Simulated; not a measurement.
# CH6BFSi: ladder of methods at one geometry in Python

How do the methods compare on CH6BFSi, in result and in cost? Wanted for CH6BFSi: a ladder of methods at one geometry.

All numbers are computed with an electronic-structure code through its Python package. The levels of theory stand in the script.

## Step 1: The structure

Bond lengths: B1–Si2 1.882 Å, Si2–C3 1.846 Å, Si2–F4 1.640 Å, B1–H5 1.242 Å, B1–H6 1.189 Å, Si2–H7 1.495 Å, C3–H8 1.050 Å, C3–H9 1.173 Å, C3–H10 1.119 Å. Angles (14 of 15 angles, heavy atoms first): B1–Si2–C3 108.4°, B1–Si2–F4 112.3°, C3–Si2–F4 109.2°, B1–Si2–H7 109.4°, C3–Si2–H7 109.5°, F4–Si2–H7 108.1°, Si2–B1–H5 120.0°, Si2–B1–H6 124.6°, Si2–C3–H8 112.4°, Si2–C3–H9 110.3°, Si2–C3–H10 111.1°, H5–B1–H6 115.4°, H8–C3–H9 107.0°, H8–C3–H10 109.4°.

The script holds or builds the structure itself.

## Step 2: The code

methods.py reads:

```python
# -*- coding: utf-8 -*-
'''One geometry of CH6BFSi, method by method.'''

import argparse

import dft as az

parser = argparse.ArgumentParser(description='One geometry of CH6BFSi, method by method.')
parser.add_argument('--basis-set', default='def2-SVP', help='Gaussian basis set')
args = parser.parse_args()

GEOMETRY = '''
B    -0.91610    1.41790   -0.15060
Si    0.11810   -0.04780   -0.71940
C     0.59200   -1.03770    0.76550
F    -0.69290   -1.00960   -1.77160
H    -1.38160    2.20990   -0.98630
H    -1.20690    1.64130    0.98070
H     1.35180    0.44860   -1.40190
H    -0.24370   -1.39370    1.29230
H     1.21420   -0.38090    1.51190
H     1.24840   -1.89910    0.48230
'''


def main():
    molecule = az.Crystal.molecule()
    for line in GEOMETRY.strip().splitlines():
        symbol, *xyz = line.split()
        molecule = molecule.atom(symbol, [float(v) for v in xyz])

    job = molecule.calculation().basis(gaussian=args.basis_set)

    methods = ['mp2', 'ccsd', 'ccsd_t']
    reports = [job.correlation(m).run().report for m in methods]
    print(f'Hartree-Fock reference {reports[0]["reference_energy_ev"] / 27.211386246:.6f} Ha')
    best = reports[-1]['free_energy_ev'] - reports[-1]['reference_energy_ev']
    for method, each in zip(methods, reports):
        gained = each['free_energy_ev'] - each['reference_energy_ev']
        print(f'{method:8s} total {each["free_energy_ev"] / 27.211386246:.6f} Ha  correlation {gained:9.4f} eV  ({100 * gained / best:.1f} % of the last)')


if __name__ == '__main__':
    main()
```

## Step 3: The run

On the command line:

```
$ python methods.py
```

Output:

```text
Hartree-Fock reference -454.211266 Ha
mp2      total -454.720166 Ha  correlation  -13.8479 eV  (89.0 % of the last)
ccsd     total -454.771007 Ha  correlation  -15.2313 eV  (97.9 % of the last)
ccsd_t   total -454.783034 Ha  correlation  -15.5586 eV  (100.0 % of the last)
```

Run time: 13 s. Hardware: 1 thread of Arm Neoverse V1, shared host; peak memory 0.37 GiB.

## Step 4: Run by run

The 3 runs, in the order started:

```
run  method  energy (eV)  iterations in all  CPU time (s)
  1     mp2  -12373.5661                 12             1
  2    ccsd  -12374.9495                 18           4.3
  3  ccsd_t  -12375.2768                 18           6.8
```

Correlation energies (total less mean field):

```
method  correlation (eV)  share of the last  miss against the last (eV)  CPU time (s)
   mp2           -13.848             89.0 %                      +1.711             1
  ccsd           -15.231             97.9 %                      +0.327           4.3
ccsd_t           -15.559            100.0 %                      +0.000           6.8
```

## Step 5: What came out

| quantity | value |
| --- | --- |
| runs compared | 3 |
| correlation energy, last run | -15.559 eV |

**Reading.** mp2 catches 89 % of the correlation energy of ccsd_t. The dearest, run 3 (ccsd_t), took some 6.8 times as long as run 1 (mp2). Reading the output:
- The geometry is a force-field or estimated start, not a minimum of this method, and the basis set is short of its limit. A lower total doesn't mark the better method: functionals have no common bound, and MP2 and coupled cluster aren't variational.
- Inner cores stay frozen, so this is valence correlation.
